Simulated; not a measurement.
# CrSiB3: one candidate of a structure search

The task: take a trial cell of CrSiB3 to zero force and stress.

Computed with an electronic-structure code (DFT PBE, scalar-relativistic, plane waves, PAW, unless a step's input says otherwise).

## (1) The starting structure

It takes space group Pm-3m (No. 221, cubic). The conventional cell has a = 3.536 Å, b = 3.536 Å, c = 3.536 Å, α = 90.00°, β = 90.00°, γ = 90.00°. Cr (site symmetry m-3m) has 6 B at 1.77 Å as nearest neighbours. Si (site symmetry m-3m) is surrounded by 12 B at 2.50 Å. B (site symmetry 4/mmm) is surrounded by 2 Cr at 1.77 Å.

Structure file:

```cif
data_structure
_symmetry_space_group_name_H-M 'P 1'
_symmetry_Int_Tables_number 1
_cell_length_a 3.5364
_cell_length_b 3.5364
_cell_length_c 3.5364
_cell_angle_alpha 90.000
_cell_angle_beta 90.000
_cell_angle_gamma 90.000
_cell_volume 44.23
loop_
_atom_site_label
_atom_site_type_symbol
_atom_site_fract_x
_atom_site_fract_y
_atom_site_fract_z
_atom_site_occupancy
Cr1 Cr 0.00000 0.00000 0.00000 1
Si1 Si 0.50000 0.50000 0.50000 1
B1 B 0.50000 0.00000 0.00000 1
B2 B 0.00000 0.50000 0.00000 1
B3 B 0.00000 0.00000 0.50000 1
```

The cell is invented: species swapped into a database cell of EuNbO3 (Pm-3m, No. 221), with Si on the Eu sites, Cr on the Nb sites and B on the O sites. Its size is a rough estimate.

## (2) The guess as it stands, on a coarse mesh

Input file input.yaml:

```yaml
crystal:
  lattice:
    - [3.53637553, 0.0, 0.0]
    - [0.0, 3.53637553, 0.0]
    - [0.0, 0.0, 3.53637553]
  atoms:
    - { symbol: Cr, position: [0.0, 0.0, 0.0], spin: 3.0 }
    - { symbol: Si, position: [0.5, 0.5, 0.5] }
    - { symbol: B, position: [0.5, 0.0, 0.0] }
    - { symbol: B, position: [0.0, 0.5, 0.0] }
    - { symbol: B, position: [0.0, 0.0, 0.5] }
basis:
  ecutwfc: 420
kpoints:
  mp_grid: { grid: [6, 6, 6] }
hamiltonian:
  xc: pbe
scf:
  occupations: { method: gaussian, width: 0.1 }
  lower_state_search: "off"
output:
  forces: true
  stress: true
  eigenvalues: true
  populations: true
magnetization:
  spin_polarized: true
```

Started as:

```bash
$ dft run input.yaml --threads 1 --pin off --max-ram 2560MiB --backend cpu --events-out ev --progress --plain --runs-dir out
```

Standard output, shortened:

```text
Warning: RAYON_NUM_THREADS=1 ignored (pool sized by the plan → 1); use --threads N
[...]
Pseudopotentials: kind: paw
Pseudopotential: Cr, paw, valence charge 14, recommended cutoff 420 eV (normal), Cr.paw
Pseudopotential: Si, paw, valence charge 4, recommended cutoff 420 eV (normal), Si.paw
Pseudopotential: B, paw, valence charge 3, recommended cutoff 420 eV (normal), B.paw
Functional definition: PBE
[...]
Crystal: 5 atoms, lattice volume = 44.226 Å³
Basis set: ecut = 420 eV, 847 PW (Γ), exchange–correlation on 48×48×48 points (8 copies of the dense FFT grid, shifted against one another)
Bands: 20, of which v1, the nominal top of the filled ones, is band 14 counted from 1 (13 counted from 0)
Symmetry: 48 space group operations
Space group: Pm-3m (ITA 221), of the structure as read, at distance tolerance 3.5e-5 Å
Magnetic group: BNS 221.92 (UNI 1594), of the structure as read, at distance tolerance 3.5e-5 Å
k-points: 20 of 216
[...]
Starting moments: Σ|m| = 3 μB on 1 of 5 sites
[...]
SCF iter   1: F=—  HF=-4474.099077 eV  |F-HF|=—  |Δ(HF+E_count)|=         —  Δρ=1.35e-1 (↑1.35e-1 ↓7.08e-2)  dr2=7.97e0  dr2_m=2.79e0  M=0.882 μB ∫|m|=1.149 μB  β_m=0.30  ethr=3.10e-3  ⟨swp⟩=5.1  Hψ=3400  notcnv=0
[...]
spin=Collinear: Kerker preconditioning applied to the charge; magnetization (m = ρ↑ − ρ↓) channel mixes plain (no charge-response kernel on spin).
[...]
WARN: the starting moments were not kept: the SCF closed with an absolute magnetisation of 5.6e-6 μB, where they sum to 3 μB in size (1 site). That is at most 0.1 of that sum. Measured as dr2_m measures the in/out step, that magnetisation stands 4.1e-12 eV from none, at or under the [...]
SCF converged after 13 iterations
Magnetization: -0.0000 μB (13.5000 up, 13.5000 down)
Absolute magnetization: 0.0000 μB (∫|ρ↑−ρ↓|, with the PAW one-centre terms)
Spin contamination: 0.0000 ħ² per cell (⟨S²⟩ above its minimum at these occupations)
Per-site moments (μB) at R_I (Å): [(-8.181703975722593e-7, 0.7293774530625), (-9.808285023390735e-7, 1.031495486210133), (-5.593371218839192e-7, 0.7293774530625), (-5.593371218209483e-7, 0.7293774530625), (-5.59337121839716e-7, 0.7293774530625)]
Free energy (F): -4472.587317 eV
[...]
E sigma→0 (E₀):  -4472.582115 eV
Entropy (-TS):   -0.010404 eV (-2.081 meV/atom)
Fermi energy:    13.613395 eV
[...]
--- Forces (eV/Å), atoms counted from 1 ---
  atom   1  Cr    -0.00000000     0.00000000    -0.00000000
  atom   2  Si     0.00000000     0.00000000    -0.00000000
  atom   3  B     -0.00000000    -0.00000000    -0.00000000
  atom   4  B      0.00000000    -0.00000000     0.00000000
  atom   5  B      0.00000000     0.00000000    -0.00000000
[...]
--- Stress (GPa, compression-positive) ---
       57.912717       0.000000       0.000000
        0.000000      57.912717       0.000000
        0.000000       0.000000      57.912717
  P = ⅓ Tr σ = 57.9127 GPa (579.127 kbar)
--- Band table (eV; the first three rows and the last of 40) ---
  k-point 0 ↑: bands = ["-57.1149", "-28.7662", "-28.7662", "-28.7662", "-0.4746", "7.3512", "7.3512", "9.1067", "9.1067", "9.1067", "12.6875", "13.0259", "13.0259", "13.0259", "16.4037", "16.4037", "16.4037", "17.4231", "17.4231", "18.2354"]
[...]
--- Löwdin populations: 5 sites ---
  site symbol       q [e]    m [muB]
     0     Cr     13.9159    -0.0000
     1     Si      3.1555    -0.0000
     2      B      3.2523    -0.0000
     3      B      3.2523    -0.0000
     4      B      3.2523    -0.0000
  spilling = 0.006356 (of n_electrons = 27.000000)
```

It took 3.8 s on 1 thread of Arm Neoverse V1, shared host; peak memory 0.31 GiB.

By site:

| atom | Löwdin electrons |
| --- | --- |
| Cr1 | 13.92 |
| Si2 | 3.16 |
| B3 | 3.25 |
| B4 | 3.25 |
| B5 | 3.25 |

The Löwdin counts miss 0.17 of the 27 electrons, which the atomic orbitals do not span, so they are no charges.

From the probe: pressure 57.9 GPa, largest force 0.00 eV/Å, gap on this mesh none (metal). A guess like this is first relaxed loosely on the coarse mesh.

## (3) A loose first relaxation

input.yaml, as its differences from that of step 2:

```diff
@@ -27 +27,6 @@
   spin_polarized: true
+relax:
+  adjacent_minimum: "off"
+  f_tol: 0.04
+  max_steps: 70
+  cell: { stress_tol: 0.4 }
```

Started as:

```bash
$ dft run input.yaml --threads 1 --pin off --max-ram 2560MiB --backend cpu --events-out ev --progress --plain --runs-dir out
```

Standard output:

```text
Warning: RAYON_NUM_THREADS=1 ignored (pool sized by the plan → 1); use --threads N
Engine: dft, aarch64-unknown-linux-gnu
Pseudopotentials: kind: paw
Pseudopotential: Cr, paw, valence charge 14, recommended cutoff 420 eV (normal), Cr.paw
Pseudopotential: Si, paw, valence charge 4, recommended cutoff 420 eV (normal), Si.paw
Pseudopotential: B, paw, valence charge 3, recommended cutoff 420 eV (normal), B.paw
Functional definition: PBE
  parameter kappa = 0.804
  parameter beta = 0.06672455060314922
  exchange = pbe_x(kappa = kappa, mu = beta*pi^2/3)
  correlation = pbe_c(beta = beta)
Crystal: 5 atoms, lattice volume = 44.226 Å³
Basis set: ecut = 420 eV, 847 PW (Γ), exchange–correlation on 48×48×48 points (8 copies of the dense FFT grid, shifted against one another)
Bands: 20, of which v1, the nominal top of the filled ones, is band 14 counted from 1 (13 counted from 0)
Symmetry: 48 space group operations
Space group: Pm-3m (ITA 221), of the structure as read, at distance tolerance 3.5e-5 Å
Magnetic group: BNS 221.92 (UNI 1594), of the structure as read, at distance tolerance 3.5e-5 Å
k-points: 20 of 216
Non-local potential: Cr, projectors of the file, l = 0: 3, l = 1: 2, l = 2: 3, l = 3: 1
Non-local potential: Si, projectors of the file, l = 0: 2, l = 1: 2, l = 2: 2
Non-local potential: B, projectors of the file, l = 0: 2, l = 1: 2, l = 2: 1
PAW form: soft (Blöchl's): semilocal exchange-correlation on the pseudo side does not see the compensation charge
PAW one-centre angular grid: Cr, 590 points (default); XC on 64 Gauss nodes
PAW one-centre angular grid: Si, 110 points (default); XC on 64 Gauss nodes
PAW one-centre angular grid: B, 110 points (default); XC on 64 Gauss nodes
Initial density: superposition of atomic densities (chi_scale 0.1, normalization cell)
Starting moments: Σ|m| = 3 μB on 1 of 5 sites
Initial wavefunctions: pseudopotential atomic-orbital guess
Functional: x = pbe(κ = 0.804, μ = 0.2195149727645171), c = pbe(β = 0.06672455060314922)
SCF iter   1: F=—  HF=-4474.099084 eV  |F-HF|=—  |Δ(HF+E_count)|=         —  Δρ=1.35e-1 (↑1.35e-1 ↓7.08e-2)  dr2=7.97e0  dr2_m=2.79e0  M=0.882 μB ∫|m|=1.149 μB  β_m=0.30  ethr=3.10e-3  ⟨swp⟩=5.1  Hψ=3400  notcnv=0
preconditioner: auto → Kerker (q_TF=auto, 2.513 Å⁻¹)  [metal: Δε(μ)=0.048 eV  Ē_g=8.596 eV  σ=0.100 eV  W_gap=0.27  n_scr=18 (ndim 8)  ℏωp=24.3 eV  f_vac=0.000  D(μ)=1.82/eV (n_scr^D=18)]
spin=Collinear: Kerker preconditioning applied to the charge; magnetization (m = ρ↑ − ρ↓) channel mixes plain (no charge-response kernel on spin).
SCF iter   2: F=—  HF=-4472.686161 eV  |F-HF|=—  |Δ(HF+E_count)|=    1.41e0  Δρ=9.15e-2 (↑8.35e-2 ↓9.15e-2)  dr2=3.47e0  dr2_m=2.62e0  M=0.701 μB ∫|m|=1.171 μB  β_m=0.30  ethr=3.10e-3  ⟨swp⟩=2.0  Hψ=1823  notcnv=0  defer=58
Mixer restart at iter 2: flushing history
spin-set hold released at iteration 2 (the charge has settled, or the pull on large starting moments outlasts its swing): the magnetisation degrees of freedom join the quasi-Newton model from the next iteration; the mixer history was flushed
SCF iter   3: F=—  HF=-4472.566669 eV  |F-HF|=—  |Δ(HF+E_count)|=   1.19e-1  Δρ=6.97e-2 (↑6.73e-2 ↓6.97e-2)  dr2=1.88e0  dr2_m=1.64e0  M=0.585 μB ∫|m|=0.997 μB  β_m=0.64  ethr=3.10e-3  ⟨swp⟩=2.6  Hψ=1234  notcnv=0  defer=58
SCF iter   4: F=—  HF=-4472.592758 eV  |F-HF|=—  |Δ(HF+E_count)|=   2.61e-2  Δρ=2.03e-2 (↑4.82e-3 ↓2.03e-2)  dr2=2.56e-1  dr2_m=2.98e-2  M=0.149 μB ∫|m|=0.301 μB  β_m=0.62  ethr=3.10e-3  ⟨swp⟩=2.7  Hψ=1563  notcnv=0  defer=59
SCF iter   5: F=—  HF=-4472.593291 eV  |F-HF|=—  |Δ(HF+E_count)|=   5.32e-4  Δρ=1.41e-2 (↑1.41e-2 ↓5.00e-3)  dr2=1.81e-1  dr2_m=1.31e-2  M=0.099 μB ∫|m|=0.198 μB  β_m=0.63  ethr=9.47e-4  ⟨swp⟩=2.5  Hψ=1392  notcnv=0  defer=56
SCF iter   6: F=—  HF=-4472.588711 eV  |F-HF|=—  |Δ(HF+E_count)|=   4.58e-3  Δρ=9.08e-3 (↑9.08e-3 ↓2.04e-3)  dr2=5.31e-2  dr2_m=6.49e-3  M=0.052 μB ∫|m|=0.114 μB  β_m=0.82  ethr=6.72e-4  ⟨swp⟩=1.9  Hψ=998  notcnv=0  defer=58
SCF iter   7: F=—  HF=-4472.587004 eV  |F-HF|=—  |Δ(HF+E_count)|=   1.71e-3  Δρ=1.47e-3 (↑1.47e-3 ↓3.73e-4)  dr2=1.01e-3  dr2_m=3.04e-4  M=0.007 μB ∫|m|=0.026 μB  β_m=0.89  ethr=1.97e-4  ⟨swp⟩=2.1  Hψ=1034  notcnv=0  defer=58
SCF iter   8: F=—  HF=-4472.587206 eV  |F-HF|=—  |Δ(HF+E_count)|=   2.02e-4  Δρ=2.82e-4 (↑2.82e-4 ↓1.43e-4)  dr2=9.88e-5  dr2_m=3.73e-6  M=-0.001 μB ∫|m|=0.004 μB  β_m=0.95  ethr=3.73e-6  ⟨swp⟩=2.3  Hψ=1152  notcnv=0  defer=58
SCF iter   9: F=—  HF=-4472.587317 eV  |F-HF|=—  |Δ(HF+E_count)|=   1.11e-4  Δρ=5.68e-5 (↑5.68e-5 ↓1.34e-5)  dr2=2.49e-6  dr2_m=3.16e-7  M=-0.000 μB ∫|m|=0.001 μB  β_m=0.97  ethr=3.66e-7  ⟨swp⟩=1.8  Hψ=925  notcnv=0  defer=59
iter 10 did not close the SCF: its close was put off for a magnetic moment that had not settled (scf_convergence_deferred on its scf_iter line)
SCF iter  10: F=-4472.587316 eV  HF=-4472.587317 eV  |F-HF|=3.74e-8  |Δ(HF+E_count)|=   1.08e-8  Δρ=9.29e-6 (↑4.55e-6 ↓9.29e-6)  dr2=6.22e-8  dr2_m=7.88e-9  M=-0.000 μB ∫|m|=0.000 μB  β_m=0.99  ethr=3.70e-10  ⟨swp⟩=8.2  Hψ=4000  notcnv=0
iter 11 did not close the SCF: its close was put off for a magnetic moment that had not settled (scf_convergence_deferred on its scf_iter line)
SCF iter  11: F=-4472.587317 eV  HF=-4472.587317 eV  |F-HF|=1.32e-9  |Δ(HF+E_count)|=   8.23e-9  Δρ=2.32e-6 (↑2.32e-6 ↓1.41e-6)  dr2=2.42e-9  dr2_m=1.07e-9  M=-0.000 μB ∫|m|=0.000 μB  β_m=0.99  ethr=2.30e-10  ⟨swp⟩=2.0  Hψ=2144  notcnv=0
iter 12 did not close the SCF: its close was put off for a magnetic moment that had not settled (scf_convergence_deferred on its scf_iter line)
SCF iter  12: F=-4472.587317 eV  HF=-4472.587317 eV  |F-HF|=5.68e-10  |Δ(HF+E_count)|=   1.34e-9  Δρ=7.10e-7 (↑7.10e-7 ↓6.25e-7)  dr2=6.69e-10  dr2_m=4.04e-11  M=-0.000 μB ∫|m|=0.000 μB  β_m=1.00  ethr=8.98e-12  ⟨swp⟩=1.1  Hψ=2092  notcnv=0
SCF iter  13: F=-4472.587317 eV  HF=-4472.587317 eV  |F-HF|=3.64e-12  |Δ(HF+E_count)|=  4.55e-12  Δρ=1.31e-7 (↑1.14e-7 ↓1.31e-7)  dr2=7.96e-12  dr2_m=4.03e-12  M=-0.000 μB ∫|m|=0.000 μB  ethr=2.48e-12  ⟨swp⟩=1.0  Hψ=1904  notcnv=0
WARN: the starting moments were not kept: the SCF closed with an absolute magnetisation of 4.1e-6 μB, where they sum to 3 μB in size (1 site). That is at most 0.1 of that sum. Measured as dr2_m measures the in/out step, that magnetisation stands 2.0e-12 eV from none, at or under the dr2_threshold of 1.0e-7 eV: it is no larger than a step whose dr2_m would equal this threshold. The system may hold no moment; this SCF shows only that its start led to no more than that. To try another start: raise the starting moments (crystal.atoms[].spin, magnetization.per_species, magnetization.initial_magnetization, or on a non-collinear deck that types none of these the spinor_matrix: blocks that start its atoms; where the total moment is fixed, keep their sum and leave initial_magnetization as it is; typed ones take the place of any that the run laid by itself, positive ones on a crystal's lanthanoids without a Hubbard term where scf.initial_density.shell_occupations: [] is typed) or, if the notice of its spin-set hold's release reads "site moments contracting" or "site moments show no strong build", lengthen the hold (scf.mixing.spin_hold: { on: { confirm: 4 } }). Each may lead to a state that holds a moment. A second SCF, from the converged charge density, with the starting moments and any scf.initial_density.shell_occupations laid on it anew, would have followed, and was not run: the deck does not ask for one (magnetization.retry_lost_moments is false, the default). To let it run, set magnetization.retry_lost_moments: true and run the deck again, where that key's refused combinations let it; where memory then withholds it, that run's warning says so.
SCF 1 converged in 13 iterations: F = -4472.587317 eV  dr2 = 7.96e-12
relax step   1: F+E_penalty+E_count = -4472.58731654 eV  Δ(F+E_penalty+E_count) = +0.000e0 eV  max|allowed force component| = 3.576e-30 eV/Å  Δτ_max = 0.0000 Å  P = +57.913 GPa  Ω = 44.226 Å³  (13 SCF iters, dr2 threshold 1.00e-7 eV, accepted)
[... 24 lines left out ...]
relax step   2: F+E_penalty+E_count = -4474.09656579 eV  Δ(F+E_penalty+E_count) = -1.509e0 eV  max|allowed force component| = 7.576e-31 eV/Å  Δτ_max = 0.0000 Å  P = +30.277 GPa  Ω = 49.763 Å³  energy of the carried Pulay correction = -6.939e-3 eV  (12 SCF iters, dr2 threshold 5.00e-7 eV, accepted)
[... 23 lines left out ...]
relax step   3: F+E_penalty+E_count = -4474.87072090 eV  Δ(F+E_penalty+E_count) = -7.742e-1 eV  max|allowed force component| = 3.287e-31 eV/Å  Δτ_max = 0.0000 Å  P = +5.203 GPa  Ω = 57.094 Å³  energy of the carried Pulay correction = -1.497e-2 eV  (13 SCF iters, dr2 threshold 5.00e-7 eV, accepted)
[... 33 lines left out ...]
relax step   4: F+E_penalty+E_count = -4474.89980410 eV  Δ(F+E_penalty+E_count) = -2.908e-2 eV  max|allowed force component| = 5.867e-31 eV/Å  Δτ_max = 0.0000 Å  P = +0.394 GPa  Ω = 58.892 Å³  energy of the carried Pulay correction = -1.676e-2 eV  (19 SCF iters, dr2 threshold 5.00e-7 eV, accepted)
[... 22 lines left out ...]
relax step   5: F+E_penalty+E_count = -4474.96392558 eV  Δ(F+E_penalty+E_count) = -6.412e-2 eV  max|allowed force component| = 4.602e-30 eV/Å  Δτ_max = 0.0000 Å  P = +1.855 GPa  Ω = 58.892 Å³  stress off target by 1.86e0 GPa  SCF on the basis re-selected at this cell (its energy is not comparable with the rows above)  (11 SCF iters)
[... 25 lines left out ...]
relax step   6: F+E_penalty+E_count = -4474.96796457 eV  Δ(F+E_penalty+E_count) = -4.039e-3 eV  max|allowed force component| = 9.335e-31 eV/Å  Δτ_max = 0.0000 Å  P = +0.229 GPa  Ω = 59.611 Å³  energy of the carried Pulay correction = -6.074e-4 eV  (12 SCF iters, dr2 threshold 5.00e-7 eV, accepted)
[... 9 lines left out ...]
relax step   7: F+E_penalty+E_count = -4474.96860711 eV  Δ(F+E_penalty+E_count) = -6.425e-4 eV  max|allowed force component| = 2.257e-30 eV/Å  Δτ_max = 0.0000 Å  P = +0.225 GPa  Ω = 59.611 Å³  stress off target by 2.25e-1 GPa  SCF on the basis re-selected at this cell (its energy is not comparable with the rows above)  (4 SCF iters)
basis re-selected at this cell: Δ(F+E_penalty+E_count) = -6.425e-4 eV, ΔP = -0.004 GPa vs the last step (what re-selecting the basis moved, of the pressure what is left beyond the Pulay correction that the steps carried, after the strain that the cell walked since its last selection, with what the two solves' SCF thresholds leave and, on support functions, any second-order correction that the steps lacked; it is no measure of the basis error at this ecutwfc). This SCF's stress stands 2.25e-1 GPa from its target on what of the cell is left free (relax.cell.stress_tol is 4.00e-1 GPa) and its largest allowed force component is 2.26e-30 eV/Å (relax.f_tol is 4.00e-2 eV/Å): within both
SCF converged after 4 iterations
Magnetization: 0.0000 μB (13.5000 up, 13.5000 down)
Absolute magnetization: 0.0000 μB (∫|ρ↑−ρ↓|, with the PAW one-centre terms)
Spin contamination: 0.0000 ħ² per cell (⟨S²⟩ above its minimum at these occupations)
Per-site moments (μB) at R_I (Å): [(1.859077540476357e-6, 0.8056940757123335), (-1.1261194412516747e-7, 1.1394234889960373), (-2.9238146012011255e-8, 0.8056940757123335), (-2.9238146165308525e-8, 0.8056940757123335), (-2.9238145974559508e-8, 0.8056940757123335)]
Free energy (F): -4474.968607 eV
Harris-Foulkes:  -4474.968607 eV  (|F-HF|=2.60e-10)
Internal energy: -4474.956705 eV  (E = F + TS)
E sigma→0 (E₀):  -4474.962656 eV
Entropy (-TS):   -0.011902 eV (-2.380 meV/atom)
Fermi energy:    8.952620 eV
--- Per-component energies (eV) ---
  E_band       = -230.078242
  E_kinetic    = 508.119034
  E_local      = -2309.450683  (includes V_loc(G=0)·N_el)
  E_nonlocal   = 146.681343
  E_hartree    = 1003.707269
  E_xc         = -285.773376
  E_vxc        = -331.998226  (∫ρ·V_xc dr)
  E_paw        = -1943.043225  (= ΣΔE_a)
  E_vpaw       = -250.845351  (= ΣTr[D̂ρ^β])
  E_aug_tail   = 0.000430  (compensation charges beyond the density's cutoff)
  E_ewald      = -1595.197498
  E_smearing   = -0.011902  (= −TS)
  E_closure    = -0.000000  (closes the sum)
  Σ components = -4474.968607   (vs F -4474.968607, Δ=0.00e0)
--- Forces (eV/Å), atoms counted from 1 ---
  atom   1  Cr     0.00000000    -0.00000000     0.00000000
  atom   2  Si    -0.00000000     0.00000000     0.00000000
  atom   3  B     -0.00000000     0.00000000     0.00000000
  atom   4  B      0.00000000    -0.00000000    -0.00000000
  atom   5  B      0.00000000    -0.00000000    -0.00000000
  max |Σ_I F_I| component: 1.86e-30 eV/Å
--- Stress (GPa, compression-positive) ---
        0.225171      -0.000000      -0.000000
       -0.000000       0.225171      -0.000000
       -0.000000      -0.000000       0.225171
  P = ⅓ Tr σ = 0.2252 GPa (2.252 kbar)
--- Band table (eV; the first three rows and the last of 40) ---
  k-point 0 ↑: bands = ["-61.9047", "-33.3480", "-33.3480", "-33.3480", "-2.5655", "3.8392", "3.8392", "5.7749", "5.7749", "5.7749", "6.3592", "8.9765", "8.9765", "8.9765", "11.9644", "11.9644", "11.9644", "12.3882", "12.3882", "12.3882"]
  k-point 1 ↑: bands = ["-61.9048", "-33.3479", "-33.3479", "-33.3475", "-2.3145", "3.0171", "3.9255", "5.1634", "5.8959", "5.8959", "7.6149", "8.6924", "8.6924", "8.9988", "10.9424", "11.4948", "11.9805", "11.9805", "12.4221", "12.4221"]
  k-point 2 ↑: bands = ["-61.9049", "-33.3475", "-33.3475", "-33.3464", "-1.5742", "1.2731", "4.1169", "5.6179", "6.1933", "6.1933", "7.7547", "8.1766", "8.1766", "9.0441", "9.9015", "11.3153", "11.4430", "11.4430", "13.0227", "13.0227"]
  k-point 19 ↓: bands = ["-61.9053", "-33.3443", "-33.3443", "-33.3443", "2.8509", "3.5420", "3.5420", "3.5420", "3.8753", "3.8753", "3.8753", "4.9846", "6.4894", "6.4894", "10.7003", "10.7003", "10.7003", "14.9904", "14.9904", "14.9904"]
--- Relaxed structure (5 steps of the walk, 5 accepted, 2 SCFs on fresh bases) ---
  F+E_penalty+E_count = -4474.96860711 eV   max|allowed force component| = 2.257e-30 eV/Å   (the final SCF, on the basis selected at the relaxed cell)
  cell:  # Å, volume = 59.6113 Å³
    - [3.9063955186052537, 2.5679065925163148e-34, 1.0271626370065257e-33]
    - [-2.0543252740130518e-33, 3.9063955186052537, 0.0]
    - [8.9876730738071e-34, 0.0, 3.9063955186052537]
  atoms:
    - { symbol: Cr, position: [-5.809126481578466e-35, -3.9211603750657245e-34, -7.261408101973648e-35] }
    - { symbol: Si, position: [0.49999999999999994, 0.49999999999999994, 0.49999999999999994] }
    - { symbol: B, position: [0.49999999999999994, -6.82572361585515e-34, -1.4522816203947313e-34] }
    - { symbol: B, position: [-5.809126481579233e-35, 0.49999999999999994, 2.17842243059207e-34] }
    - { symbol: B, position: [-5.809126481579362e-35, -2.904563240789475e-35, 0.49999999999999994] }
--- Löwdin populations: 5 sites ---
  site symbol       q [e]    m [muB]
     0     Cr     13.6750     0.0000
     1     Si      3.3057    -0.0000
     2      B      3.2977    -0.0000
     3      B      3.2977    -0.0000
     4      B      3.2977    -0.0000
  spilling = 0.004671 (of n_electrons = 27.000000)
```

Wall time 31 s (1 thread of Arm Neoverse V1, shared host); peak memory 0.34 GiB.

Relaxation path:

| step | energy from step 1 (eV/cell) | largest force component (eV/Å) | pressure (GPa) | volume (Å³) |
| --- | --- | --- | --- | --- |
| 1 | 0.0000 | 0.0000 | 57.91 | 44.23 |
| 2 | -1.5092 | 0.0000 | 30.28 | 49.76 |
| 3 | -2.2834 | 0.0000 | 5.20 | 57.09 |
| 4 | -2.3125 | 0.0000 | 0.39 | 58.89 |
| 5 | -2.3766 | 0.0000 | 1.86 | 58.89 |
| 6 | -2.3806 | 0.0000 | 0.23 | 59.61 |
| 7 | -2.3813 | 0.0000 | 0.23 | 59.61 |

Step 1 is the start. Steps 5, 7 each repeat the geometry before them on a plane-wave basis chosen anew, so the energy can jump there without any move.

|  | before | after | change |
| --- | --- | --- | --- |
| a (Å) | 3.536 | 3.906 | +10.5 % |
| b (Å) | 3.536 | 3.906 | +10.5 % |
| c (Å) | 3.536 | 3.906 | +10.5 % |
| volume (Å³/atom) | 8.85 | 11.92 | +34.8 % |
| shortest distance (Å) | 1.768 | 1.953 | +10.5 % |
| space group (0.01 Å) | Pm-3m | Pm-3m | same |

Forces and stress were held to the start's 48 operations: a distortion of lower symmetry was not tested.

By site:

| atom | Löwdin electrons |
| --- | --- |
| Cr1 | 13.68 |
| Si2 | 3.31 |
| B3 | 3.30 |
| B4 | 3.30 |
| B5 | 3.30 |

[end of part 1 of 2]
